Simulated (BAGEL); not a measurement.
# SeF4 (SMILES F[Se](F)(F)F) at PBE0/cc-pVDZ (density fitting with qzvpp-jkfit)

Aim: the energy change on altering one bond length of SeF4 at PBE0/cc-pVDZ (density fitting with qzvpp-jkfit), from 2 runs. 

The calculation is run with BAGEL 1.2.2.

7 further runs of the same task are left out: 5 that didn't finish, 2 set aside as unsound or not needed.

### Step 1. The molecule

The species is SeF4 (5 atoms), meant as a singlet with charge 0. As SMILES, `F[Se](F)(F)F`. The shape comes from GFN2-xTB, which is rough for such elements, and wasn't checked as a minimum.

Bond lengths: Se1–F2 1.781 Å, Se1–F3 1.782 Å, Se1–F4 1.779 Å, Se1–F5 1.778 Å. Angles: F2–Se1–F3 134.3°, F2–Se1–F4 81.2°, F2–Se1–F5 81.1°, F3–Se1–F4 81.2°, F3–Se1–F5 81.1°, F4–Se1–F5 133.3°.

### Step 2. The energy at PBE0/cc-pVDZ (density fitting with qzvpp-jkfit)

Contents of calc.json:

```json
{ "bagel" : [

{
  "title" : "molecule",
  "basis" : "cc-pvdz.json",
  "df_basis" : "qzvpp-jkfit",
  "angstrom" : true,
  "geometry" : [
    { "atom" : "Se", "xyz" : [      -0.338090,      -0.444320,      -0.007260 ] },
    { "atom" : "F", "xyz" : [       0.058000,       0.094520,       1.642950 ] },
    { "atom" : "F", "xyz" : [       0.101910,       0.117260,      -1.639980 ] },
    { "atom" : "F", "xyz" : [       1.388860,      -0.872560,       0.012520 ] },
    { "atom" : "F", "xyz" : [      -1.210680,       1.105100,      -0.008230 ] }
  ]
},

{ "title" : "ks", "xc_func" : "pbe0" },

{ "title" : "print", "file" : "orbitals.molden", "orbitals" : true }

]}
```

The basis set cc-pVDZ is read from a file made from the Basis Set Exchange's data (not shown).

Launch:

```
$ BAGEL_NUM_THREADS=1 BAGEL calc.json > calc.out
```

Output:

```text
* using 1 threads per process

  ===============================================================
  ===============================================================

  *** Geometry ***

  { "atom" : "Se", "xyz" : [     -0.638898,     -0.839643,     -0.013719 ] },
  { "atom" : "F", "xyz" : [      0.109604,      0.178617,      3.104726 ] },
  { "atom" : "F", "xyz" : [      0.192582,      0.221589,     -3.099113 ] },
  { "atom" : "F", "xyz" : [      2.624565,     -1.648899,      0.023659 ] },
  { "atom" : "F", "xyz" : [     -2.287854,      2.088336,     -0.015552 ] },

  Number of auxiliary basis functions:      574

  Since a DF basis is specified, we compute 2- and 3-index integrals:
    o Being stored without compression. Storage requirement is 0.032 GB

  Number of basis functions:       83
  Number of electrons      :       70

    * METHOD: MOLECULE                             0.30

  *** Kohn-Sham DFT ***

    * Removing 8328 points whose weight is below 1.00e-10
    * Grid points: 66202

  === Nuclear Repulsion ===
   464.1032963593

       - DIIS with orbital gradients will be used.

  === KS iteration (pbe0 / cc-pvdz.json) ===
      0      -2750.42277971          0.15935748           0.37
      1      -2657.56798692          0.27154336           0.34
      2      -2721.75812862          0.13435566           0.34
      3      -2745.94751454          0.11328859           0.34
      4      -2781.95052117          0.13228296           0.34
      5      -2798.50396854          0.03798510           0.34
      6      -2792.15934656          0.09315971           0.34
      7      -2799.82041824          0.01930331           0.34
      8      -2799.71711875          0.02505315           0.34
      9      -2800.11426961          0.00869602           0.34
     10      -2800.17176906          0.00283994           0.34
     11      -2800.17758493          0.00119421           0.34
     12      -2800.17864401          0.00050763           0.33
     13      -2800.17888185          0.00011154           0.33
     14      -2800.17888687          0.00007729           0.33
     15      -2800.17889231          0.00000953           0.34
     16      -2800.17889229          0.00000998           0.34
     17      -2800.17889237          0.00000366           0.34
     18      -2800.17889238          0.00000128           0.34
     19      -2800.17889238          0.00000035           0.34
     20      -2800.17889238          0.00000008           0.34
     21      -2800.17889238          0.00000004           0.34
     22      -2800.17889238          0.00000002           0.34
     23      -2800.17889238          0.00000001           0.34
    * SCF iteration converged.

    * Permanent dipole moment:
           (    0.659677,     0.864697,     0.012349) a.u.

    * METHOD: KS                                   8.40

    * METHOD: PRINT                                0.01

  ===============================================================
```

Run time: 9 s. Hardware: 1 thread of Arm Neoverse V2, shared host; peak memory 0.33 GiB.

### Step 3. The distorted shape at the same level

Contents of input.json:

```json
{ "bagel" : [

{
  "title" : "molecule",
  "basis" : "cc-pvdz.json",
  "df_basis" : "qzvpp-jkfit",
  "angstrom" : true,
  "geometry" : [
    { "atom" : "Se", "xyz" : [   -0.654956,   -0.875384,   -1.327404 ] },
    { "atom" : "F", "xyz" : [    0.058000,    0.094520,    1.642950 ] },
    { "atom" : "F", "xyz" : [   -0.214956,   -0.313804,   -2.960124 ] },
    { "atom" : "F", "xyz" : [    1.071994,   -1.303624,   -1.307624 ] },
    { "atom" : "F", "xyz" : [   -1.527546,    0.674036,   -1.328374 ] }
  ]
},
{
  "title" : "ks",
  "xc_func" : "pbe0"
},
{
  "title" : "print",
  "file" : "orbitals.molden",
  "orbitals" : true
}

]}
```

The basis set cc-pVDZ is read from a file made from the Basis Set Exchange's data (not shown).

Launch:

```
$ BAGEL_NUM_THREADS=1 BAGEL input.json > input.out
```

Output:

```text
* using 1 threads per process

  ===============================================================
  ===============================================================

  *** Geometry ***

  { "atom" : "Se", "xyz" : [     -1.237687,     -1.654236,     -2.508430 ] },
  { "atom" : "F", "xyz" : [      0.109604,      0.178617,      3.104726 ] },
  { "atom" : "F", "xyz" : [     -0.406208,     -0.593004,     -5.593824 ] },
  { "atom" : "F", "xyz" : [      2.025775,     -2.463492,     -2.471051 ] },
  { "atom" : "F", "xyz" : [     -2.886644,      1.273743,     -2.510263 ] },

  Number of auxiliary basis functions:      574

  Since a DF basis is specified, we compute 2- and 3-index integrals:
    o Being stored without compression. Storage requirement is 0.032 GB

  Number of basis functions:       83
  Number of electrons      :       70

    * METHOD: MOLECULE                             0.29

  *** Kohn-Sham DFT ***

    * Removing 7130 points whose weight is below 1.00e-10
    * Grid points: 67400

  === Nuclear Repulsion ===
   407.9444657455

       - DIIS with orbital gradients will be used.

  === KS iteration (pbe0 / cc-pvdz.json) ===
      0      -2734.34554451          0.15348546           0.36
      1      -2501.61849324          0.24137446           0.34
      2      -2721.64494598          0.14128692           0.33
      3      -2769.66851422          0.11281075           0.34
      4      -2796.73848959          0.05434960           0.34
      5      -2794.65770320          0.05899815           0.34
      6      -2799.20339887          0.02343186           0.34
      7      -2799.78420366          0.01252025           0.34
      8      -2798.67943506          0.02828878           0.34
      9      -2799.43232866          0.01723415           0.34
     10      -2799.84042692          0.01057039           0.34
     11      -2799.89560493          0.01076689           0.34
     12      -2799.51668657          0.01781681           0.34
     13      -2799.47574706          0.01880823           0.33
     14      -2799.41598857          0.01853775           0.33
     15      -2799.56976983          0.01764575           0.33
     16      -2799.92645643          0.00902723           0.34
     17      -2799.86834175          0.01209503           0.34
     18      -2800.01554950          0.00209297           0.34
     19      -2800.01303471          0.00271417           0.34
     20      -2800.01446475          0.00247855           0.34
     21      -2800.01776949          0.00167730           0.35
     22      -2800.02119450          0.00033131           0.34
     23      -2800.02159976          0.00018495           0.34
     24      -2800.02175355          0.00029916           0.34
     25      -2800.02188146          0.00005537           0.34
     26      -2800.02190951          0.00005660           0.34
     27      -2800.02191567          0.00003546           0.34
     28      -2800.02191699          0.00000879           0.34
     29      -2800.02191711          0.00000736           0.34
     30      -2800.02191716          0.00000434           0.34
     31      -2800.02191718          0.00000100           0.34
     32      -2800.02191719          0.00000082           0.34
     33      -2800.02191719          0.00000080           0.34
     34      -2800.02191719          0.00000033           0.34
     35      -2800.02191719          0.00000037           0.34
     36      -2800.02191719          0.00000038           0.34
     37      -2800.02191719          0.00000031           0.34
     38      -2800.02191719          0.00000013           0.34
     39      -2800.02191719          0.00000027           0.34
     40      -2800.02191719          0.00000015           0.33
     41      -2800.02191719          0.00000006           0.34
     42      -2800.02191719          0.00000005           0.33
     43      -2800.02191719          0.00000004           0.34
     44      -2800.02191719          0.00000003           0.35
     45      -2800.02191719          0.00000005           0.34
     46      -2800.02191719          0.00000005           0.35
     47      -2800.02191719          0.00000002           0.34
     48      -2800.02191719          0.00000002           0.34
     49      -2800.02191719          0.00000001           0.34
     50      -2800.02191719          0.00000001           0.35
    * SCF iteration converged.

    * Permanent dipole moment:
           (    0.910553,     1.209681,     1.405270) a.u.

    * METHOD: KS                                  17.63

    * METHOD: PRINT                                0.01

  ===============================================================
```

Run time: 18 s. Hardware: 1 thread of Arm Neoverse V2, shared host; peak memory 0.33 GiB.

### Step 4. Summary of results

At PBE0/cc-pVDZ (density fitting with qzvpp-jkfit):

| quantity | value |
| --- | --- |
| first shape: total energy | -2800.17889 Eh |
| first shape: dipole moment | 2.76 D |
| first shape: HOMO energy | -10.77 eV |
| first shape: LUMO energy | -2.38 eV |
| first shape: HOMO–LUMO gap | 8.39 eV |
| distorted shape: total energy | -2800.02192 Eh |
| distorted shape: dipole moment | 5.25 D |
| distorted shape: HOMO energy | -8.35 eV |
| distorted shape: LUMO energy | -6.19 eV |
| distorted shape: HOMO–LUMO gap | 2.16 eV |
| energy change with the Se1–F2 bond stretched from 1.781 to 3.205 Å | 4.272 eV |

**Reading.** One bond (distorted shape) is far stretched, which a spin-restricted single reference describes badly; a broken-symmetry solution may lie lower. With the Se1–F2 bond stretched from 1.781 to 3.205 Å the energy rises by 4.27 eV (99 kcal/mol). The first shape isn't relaxed at this level, so the change isn't measured from a minimum. A restricted reference can't describe the breaking bond well at this length.
